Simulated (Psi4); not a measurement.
# SnH2ClO2 (SMILES [OH][Sn]([OH])[Cl]): UBP86/def2-TZVP (density fitting, core potential, sweep point 5)

What is the vertical ionisation energy of SnH2ClO2 at UBP86/def2-TZVP (density fitting, core potential, sweep point 5)? 

The results are computed with Psi4 1.11.

4 further runs of the same task are left out: 4 set aside as unsound or not needed. Runs told in other sessions of the task aren't counted.

### 1 The molecule

The species is SnH2ClO2 (6 atoms), meant as a doublet with charge 0. As SMILES, `[OH][Sn]([OH])[Cl]`. Geometry: relaxed at PBE0-D4/def2-TZVP. This is one conformer, not always the lowest.

Bond lengths: O1–Sn2 1.969 Å, Sn2–O3 1.960 Å, Sn2–Cl4 2.349 Å, O1–H5 0.962 Å, O3–H6 0.964 Å. Angles: O1–Sn2–O3 101.9°, O1–Sn2–Cl4 109.1°, O3–Sn2–Cl4 108.0°, Sn2–O1–H5 114.3°, Sn2–O3–H6 110.7°.

### 2 The energy at UBP86/def2-TZVP (density fitting, core potential, sweep point 5)

calc.inp reads:

```
memory 1600 mb

molecule molecule1 {
  0 2
  O     -0.447400     1.400500    -0.158300
  Sn     0.371800    -0.318200    -0.659700
  O      1.256500    -0.847900     1.007700
  Cl    -1.328200    -1.877100    -1.106600
  H     -1.182700     1.666400    -0.718500
  H      1.372100    -0.087800     1.589200
  symmetry c1
}

set {
  basis                def2-TZVP
  reference            uks
  puream               true
  scf_type             df
  dft_radial_points    75
  dft_spherical_points 302
  maxiter              100
}

e_tot = energy("bp86")
print_variables()
```

Started as:

```
$ psi4 -i calc.inp -o calc.out -n 1
```

calc.out, shortened:

```text
[...]
    !!!  WARNING: ECP capability is in beta. Please check occupations closely.  !!!
[...]
  Running in c1 symmetry.
[...]
  Nuclear repulsion =  256.603148415413614
[...]
  Multiplicity = 2
[...]
  Nalpha       = 29
  Nbeta        = 28
[...]
    Number of basis functions: 161
[...]
 WARNING: Atomic UHF is not converging! Try casting from a smaller basis or call Rob at CCMST.
   -------------------------
[...]
   @DF-UKS iter   1:  -825.63079683093599   -7.12676e-01   8.92479e-03 ADIIS/DIIS
[...]
   @DF-UKS iter  12:  -826.46835566116283   -1.53514e-08   2.81030e-07 DIIS
[...]
   @S^2 Observed:                7.518587947E-01
[...]
    Orbital Energies [Eh]
    ---------------------
    Alpha Occupied:
       1A   -100.710342     2A    -18.787707     3A    -18.785959
       4A     -9.175527     5A     -6.996666     6A     -6.989496
       7A     -6.989212     8A     -4.931793     9A     -3.313843
      10A     -3.311181    11A     -3.309936    12A     -0.997985
      13A     -0.989283    14A     -0.977581    15A     -0.974493
      16A     -0.973764    17A     -0.908306    18A     -0.885784
      19A     -0.739338    20A     -0.499547    21A     -0.446152
      22A     -0.392937    23A     -0.333925    24A     -0.324193
      25A     -0.313270    26A     -0.292234    27A     -0.286201
      28A     -0.281196    29A     -0.223959
    Alpha Virtual:
[...]
  @DF-UKS Final Energy:  -826.46835566116283
   => Energetics <=
    Nuclear Repulsion Energy =            256.6031484154136137
    One-Electron Energy =               -1732.5577873784479834
    Two-Electron Energy =                 713.9583770145790140
    DFT Exchange-Correlation Energy =     -64.4720937127075189
    Empirical Dispersion Energy =           0.0000000000000000
    VV10 Nonlocal Energy =                  0.0000000000000000
    Total Energy =                       -826.4683556611628319
  UHF NO Occupations:
  HONO-2 :   27  A 1.9998691
  HONO-1 :   28  A 1.9994498
[...]
 Multipole Moments:
 ------------------------------------------------------------------------------------
     Multipole            Electronic (a.u.)      Nuclear  (a.u.)        Total (a.u.)
 ------------------------------------------------------------------------------------
 L = 1.  Multiply by 2.5417464519 to convert [e a0] to [Debye]
 Dipole X            :         21.2865206          -21.0470458            0.2394748
 Dipole Y            :          9.7409013           -8.9500208            0.7908805
 Dipole Z            :        -10.8464204           10.4396359           -0.4067845
 Magnitude           :                                                    0.9210395
[...]
```

It took 16 s on 1 thread of Intel Xeon Platinum 8259CL at 2.50GHz (Skylake/Cascade Lake), shared host; peak memory 0.76 GiB.

### 3 The singlet cation at the same level

job.in reads:

```
memory 1600 mb

molecule {
  1 1
  O     -0.447400     1.400500    -0.158300
  Sn     0.371800    -0.318200    -0.659700
  O      1.256500    -0.847900     1.007700
  Cl    -1.328200    -1.877100    -1.106600
  H     -1.182700     1.666400    -0.718500
  H      1.372100    -0.087800     1.589200
  units angstrom
  symmetry c1
}

set {
  puream               true
  scf_type             df
  dft_radial_points    75
  dft_spherical_points 302
}

e_tot = energy('bp86/def2-TZVP')
print_variables()
```

Started as:

```
$ psi4 -n 1 job.in job.out
```

job.out, shortened:

```text
[...]
    !!!  WARNING: ECP capability is in beta. Please check occupations closely.  !!!
[...]
  Running in c1 symmetry.
[...]
  Nuclear repulsion =  256.603148415413614
[...]
  Multiplicity = 1
[...]
  Nalpha       = 28
  Nbeta        = 28
[...]
    Number of basis functions: 161
[...]
   @DF-RKS iter   1:  -825.27780005636464   -3.59679e-01   8.70542e-03 ADIIS/DIIS
[...]
   @DF-RKS iter  12:  -826.13446160202454   -6.77506e-08   2.80898e-07 DIIS
[...]
    Orbital Energies [Eh]
    ---------------------
    Doubly Occupied:
       1A   -100.947613     2A    -19.024306     3A    -19.023714
       4A     -9.409989     5A     -7.233618     6A     -7.223037
       7A     -7.222324     8A     -5.192094     9A     -3.576059
      10A     -3.570123    11A     -3.568825    12A     -1.250280
      13A     -1.243829    14A     -1.236486    15A     -1.231857
      16A     -1.231056    17A     -1.134432    18A     -1.113151
      19A     -0.959804    20A     -0.725296    21A     -0.666168
      22A     -0.613777    23A     -0.553095    24A     -0.542791
      25A     -0.530384    26A     -0.506542    27A     -0.500592
      28A     -0.498352
[...]
  @DF-RKS Final Energy:  -826.13446160202454
   => Energetics <=
    Nuclear Repulsion Energy =            256.6031484154136137
    One-Electron Energy =               -1719.0088606910383078
    Two-Electron Energy =                 700.3985855217104017
    DFT Exchange-Correlation Energy =     -64.1273348481103085
    Empirical Dispersion Energy =           0.0000000000000000
    VV10 Nonlocal Energy =                  0.0000000000000000
    Total Energy =                       -826.1344616020245439
[...]
 Multipole Moments:
 ------------------------------------------------------------------------------------
     Multipole            Electronic (a.u.)      Nuclear  (a.u.)        Total (a.u.)
 ------------------------------------------------------------------------------------
 L = 1.  Multiply by 2.5417464519 to convert [e a0] to [Debye]
 Dipole X            :         21.2811166          -21.0470458            0.2340708
 Dipole Y            :          9.7476058           -8.9500208            0.7975850
 Dipole Z            :        -10.9247041           10.4396359           -0.4850682
 Magnitude           :                                                    0.9624043
[...]
```

Wall time 11 s (1 thread of Intel Xeon Platinum 8259CL at 2.50GHz (Skylake/Cascade Lake), shared host); peak memory 0.75 GiB.

### 4 What came out

Level: UBP86/def2-TZVP (density fitting, core potential, sweep point 5).

| quantity | value |
| --- | --- |
| doublet SnH2ClO2: total energy | -826.46836 Eh |
| doublet SnH2ClO2: dipole moment | 2.34 D |
| doublet SnH2ClO2: HOMO energy (highest over α and β) | -6.09 eV |
| doublet SnH2ClO2: LUMO energy (lowest over α and β) | -5.28 eV |
| doublet SnH2ClO2: ⟨S²⟩ | 0.752 |
| singlet cation: total energy | -826.13446 Eh |
| singlet cation: HOMO energy | -13.56 eV |
| singlet cation: LUMO energy | -12.07 eV |
| singlet cation: HOMO–LUMO gap | 1.49 eV |
| vertical ionisation energy (to the singlet cation) | 9.086 eV |

**Reading.** The vertical ionisation energy comes to 9.09 eV (210 kcal/mol). Only the singlet of the ionised species was computed; a triplet could lie lower.
